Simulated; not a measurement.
# BNH6 (SMILES [BH3-][NH3+]) at wB97X/STO-3G

What is the electronic atomisation energy of BNH6 at wB97X/STO-3G? 

The results are computed with an electronic-structure code.

48 further runs of the same task are left out: 2 that didn't finish, 46 set aside as unsound or not needed.

### Step 1. The molecule

BNH6: 8 atoms, total charge 0, spin state singlet. SMILES: `[BH3-][NH3+]`. Geometry: relaxed at PBE0-D4/def2-TZVP.

Bond lengths: B1–N2 1.639 Å, B1–H3 1.212 Å, B1–H4 1.212 Å, B1–H5 1.212 Å, N2–H6 1.015 Å, N2–H7 1.015 Å, N2–H8 1.015 Å. Some angles: B1–N2–H6 110.9°, B1–N2–H7 110.9°, B1–N2–H8 110.9°, N2–B1–H3 105.3°, N2–B1–H4 105.3°, N2–B1–H5 105.3°, H6–N2–H7 108.0°, H6–N2–H8 108.0°, H7–N2–H8 108.0°, H3–B1–H4 113.3°.

### Step 2. The energy at wB97X/STO-3G

Input file in.yaml:

```yaml
crystal:
  periodic: [false, false, false]
  atoms:
    - {symbol: B, position_ang: [-0.191300, 0.250800, -0.775400]}
    - {symbol: "N", position_ang: [0.206500, -0.255100, 0.731700]}
    - {symbol: H, position_ang: [-0.078200, -0.728400, -1.481000]}
    - {symbol: H, position_ang: [-1.332600, 0.649700, -0.687200]}
    - {symbol: H, position_ang: [0.604400, 1.126600, -1.038400]}
    - {symbol: H, position_ang: [0.140800, 0.507000, 1.398700]}
    - {symbol: H, position_ang: [1.156600, -0.611300, 0.755300]}
    - {symbol: H, position_ang: [-0.414000, -0.996500, 1.040500]}
basis:
  gaussian: {orbitals: STO-3G}
accuracy: high
hamiltonian: {xc: {name: wB97X}}
```

The run is started by

```console
dft run in.yaml --threads 1 --pin off --max-ram 2610MiB --events-out events.jsonl --progress --plain --runs-dir runs
```

The program printed:

```text
Warning: RAYON_NUM_THREADS=1 ignored (pool sized by the plan → 1); use --threads N
Functional definition: wB97X
  name "wB97X"
  parameter omega = 0.3/bohr
  parameter cx = 0.157706
  parameter cx1 = 0.726479
  parameter cx2 = 1.04760
  parameter cx3 = -5.70635
  parameter cx4 = 13.2794
  parameter css1 = -4.33879
  parameter css2 = 18.2308
  parameter css3 = -31.7430
  parameter css4 = 17.2901
  parameter cos1 = 2.37031
  parameter cos2 = -11.3995
  parameter cos3 = 6.58405
  parameter cos4 = -3.78132
  exchange = spin_sum(e_x_unif_sr(omega)*poly(b97_u_x, 1 - cx, cx1, cx2, cx3, cx4)) + cx*exact_x_sr(omega)
      + exact_x_lr(omega)
  correlation = spin_sum(e_c_pw_same_spin*poly(b97_u_same, 1, css1, css2, css3, css4))
      + integral(e_c_pw_opposite_spin*poly(b97_u_opposite, 1, cos1, cos2, cos3, cos4))
276 factors; integrals over basis functions are off by at most 8.0e-9 eV
155 factors; integrals over basis functions are off by at most 1.3e-9 eV
mean field evaluation 1: about -2234.9119 eV, gradient 1.2e1 eV
mean field evaluation 2: about -2235.4702 eV, gradient 4.3e0 eV
mean field evaluation 4: about -2235.5264 eV, gradient 5.4e-2 eV
mean field evaluation 8: about -2235.4810 eV, gradient 3.0e-4 eV
mean field evaluation 16: about -2235.4810 eV, gradient 2.0e-8 eV
mean field -2235.48102478 eV, -82.1524123973 hartree, gradient 2.0e-8 eV, S^2 0.000000; 0 other end points of the search recorded, 0 dependent functions left out
reference -2235.48102302 eV, -82.1524123326 hartree; 9, 9 occupied and 7, 7 virtual orbitals, 276 factors
Total energy: -2235.48102302 eV, -82.1524123326 hartree
```

Wall time 5.7 s (1 thread of Arm Neoverse V1, shared host); peak memory 0.25 GiB.

### Step 3. The B atom

Input file run.yaml:

```yaml
crystal:
  periodic: [false, false, false]
  atoms:
    - symbol: B
      position_ang: [0.000000, 0.000000, 0.000000]
basis:
  gaussian:
    orbitals: STO-3G
accuracy: high
total_charge: 0
magnetization:
  spin_polarized: true
  initial_magnetization: 1
hamiltonian:
  xc: {name: wB97X}
```

Run the same way, it converges to -24.27115 Eh (log not shown).

### Step 4. The H atom at the same level

Input file run.yaml:

```yaml
crystal:
  periodic: [false, false, false]
  atoms:
    - {symbol: H, position_ang: [0.000000, 0.000000, 0.000000]}
basis:
  gaussian:
    orbitals: STO-3G
magnetization:
  spin_polarized: true
  initial_magnetization: 1
hamiltonian:
  xc: {name: wB97X}
accuracy: high
```

The run is started by

```console
dft run run.yaml --threads 1 --pin off --max-ram 2610MiB --events-out events.jsonl --progress --plain --runs-dir runs
```

The program printed:

```text
Warning: RAYON_NUM_THREADS=1 ignored (pool sized by the plan → 1); use --threads N
[... 17 set-up lines as earlier in the session ...]
      + exact_x_lr(omega)
[... 1 set-up line as earlier in the session ...]
      + integral(e_c_pw_opposite_spin*poly(b97_u_opposite, 1, cos1, cos2, cos3, cos4))
1 factors; integrals over basis functions are off by at most 4.6e-10 eV
1 factors; integrals over basis functions are off by at most 2.9e-10 eV
mean field evaluation 1: about -12.7056 eV, gradient 0.0e0 eV
mean field evaluation 2: about -12.7056 eV, gradient 0.0e0 eV
mean field -12.70558344 eV, -0.4669215794 hartree, gradient 0.0e0 eV, S^2 0.750000; 0 other end points of the search recorded, 0 dependent functions left out
reference -12.70558358 eV, -0.4669215842 hartree; 1, 0 occupied and 0, 1 virtual orbitals, 1 factors
Total energy: -12.70558358 eV, -0.4669215842 hartree
```

Run time: 0.26 s. Hardware: 1 thread of Arm Neoverse V1, shared host.

### Step 5. The N atom

Input file in.yaml:

```yaml
crystal:
  periodic: [false, false, false]
  atoms:
    - {symbol: "N", position_ang: [0.000000, 0.000000, 0.000000]}
basis:
  gaussian:
    orbitals: STO-3G
magnetization:
  spin_polarized: true
  initial_magnetization: 3
hamiltonian:
  xc: {name: wB97X}
accuracy: high
```

Run the same way, it converges to -53.89253 Eh (log not shown).

### Step 6. Outcome

At wB97X/STO-3G:

| quantity | value |
| --- | --- |
| molecule: total energy | -82.15241 Eh |
| B atom: total energy | -24.27115 Eh |
| B atom: ⟨S²⟩ | 0.750 |
| H atom: total energy | -0.46692 Eh |
| H atom: ⟨S²⟩ | 0.750 |
| N atom: total energy | -53.89253 Eh |
| N atom: ⟨S²⟩ | 3.750 |
| electronic atomisation energy | 32.305 eV |

**Reading.** Taking the molecule apart into free atoms costs 32.31 eV (745 kcal/mol), before zero-point energy and without spin-orbit coupling. In a minimal basis such a difference can be off by several eV, whatever the method.
